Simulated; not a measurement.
# Al2Mo3C: the cost of one run

Program: an electronic-structure code. Level of theory: DFT r²SCAN, scalar-relativistic, plane waves, PAW (the target; the first runs use scalar-relativistic PBE). These are calculated values, not measurements.

### 1 The system as given

The structure is cubic, space group P4_132 (No. 213). The conventional cell has a = 6.854 Å, b = 6.854 Å, c = 6.854 Å, α = 90.00°, β = 90.00°, γ = 90.00°. Around Al (site symmetry 3) lie 3 Al at 2.55 Å and 9 Mo at 2.82 to 2.91 Å. Around Mo (site symmetry 2) lie 2 C at 2.15 Å. Around C (site symmetry 32) lie 6 Mo at 2.15 Å.

As a file:

```xyz
24
Lattice="6.8536 0.0000 0.0000 0.0000 6.8536 0.0000 0.0000 0.0000 6.8536" Properties=species:S:1:pos:R:3 pbc="T T T"
Al    3.8847    2.9689    6.3957
Al    4.6823    4.6823    4.6823
Al    6.3957    3.8847    2.9689
Al    2.9689    6.3957    3.8847
Al    1.2555    5.5981    2.1713
Al    5.5981    2.1713    1.2555
Al    2.1713    1.2555    5.5981
Al    0.4579    0.4579    0.4579
Mo    4.2835    2.0453    3.7587
Mo    4.8083    0.3319    5.9969
Mo    3.7587    4.2835    2.0453
Mo    6.5217    2.5701    5.4721
Mo    2.0453    3.7587    4.2835
Mo    3.0949    0.8567    1.3815
Mo    0.3319    5.9969    4.8083
Mo    5.4721    6.5217    2.5701
Mo    1.3815    3.0949    0.8567
Mo    5.9969    4.8083    0.3319
Mo    2.5701    5.4721    6.5217
Mo    0.8567    1.3815    3.0949
C     5.9969    0.8567    4.2835
C     0.8567    4.2835    5.9969
C     4.2835    5.9969    0.8567
C     2.5701    2.5701    2.5701
```

### 2 Full relaxation (PBE, 4×4×4 mesh)

input.yaml

```yaml
crystal:
  lattice:
    - [6.85359978, 0.0, 0.0]
    - [0.0, 6.85359978, 0.0]
    - [0.0, 0.0, 6.85359978]
  atoms:
    - { symbol: Al, position: [0.56681707, 0.43318293, 0.93318293] }
    - { symbol: Al, position: [0.68318293, 0.68318293, 0.68318293] }
    - { symbol: Al, position: [0.93318293, 0.56681707, 0.43318293] }
    - { symbol: Al, position: [0.43318293, 0.93318293, 0.56681707] }
    - { symbol: Al, position: [0.18318293, 0.81681707, 0.31681707] }
    - { symbol: Al, position: [0.81681707, 0.31681707, 0.18318293] }
    - { symbol: Al, position: [0.31681707, 0.18318293, 0.81681707] }
    - { symbol: Al, position: [0.06681707, 0.06681707, 0.06681707] }
    - { symbol: Mo, position: [0.625, 0.29842529, 0.54842529] }
    - { symbol: Mo, position: [0.70157471, 0.04842529, 0.875] }
    - { symbol: Mo, position: [0.54842529, 0.625, 0.29842529] }
    - { symbol: Mo, position: [0.95157471, 0.375, 0.79842529] }
    - { symbol: Mo, position: [0.29842529, 0.54842529, 0.625] }
    - { symbol: Mo, position: [0.45157471, 0.125, 0.20157471] }
    - { symbol: Mo, position: [0.04842529, 0.875, 0.70157471] }
    - { symbol: Mo, position: [0.79842529, 0.95157471, 0.375] }
    - { symbol: Mo, position: [0.20157471, 0.45157471, 0.125] }
    - { symbol: Mo, position: [0.875, 0.70157471, 0.04842529] }
    - { symbol: Mo, position: [0.375, 0.79842529, 0.95157471] }
    - { symbol: Mo, position: [0.125, 0.20157471, 0.45157471] }
    - { symbol: C, position: [0.875, 0.125, 0.625] }
    - { symbol: C, position: [0.125, 0.625, 0.875] }
    - { symbol: C, position: [0.625, 0.875, 0.125] }
    - { symbol: C, position: [0.375, 0.375, 0.375] }
basis:
  ecutwfc: 420
  ecutrho_ratio: 4
kpoints:
  mp_grid: { grid: [4, 4, 4] }
hamiltonian:
  xc: pbe
scf:
  occupations: { method: gaussian, width: 0.05 }
output:
  forces: true
  stress: true
  eigenvalues: true
relax:
  f_tol: 0.03
  max_steps: 60
  cell: { stress_tol: 0.3 }
```

Command:

```console
$ dft run input.yaml --threads 8 --pin off --max-ram 22528MiB --backend cpu --events-out ev --progress --plain --runs-dir out
```

**Question.** How long does this run take on 8 threads of Arm Neoverse V2, shared host, and how much memory does it need?

About 22 s, with a peak of 1.7 GiB.
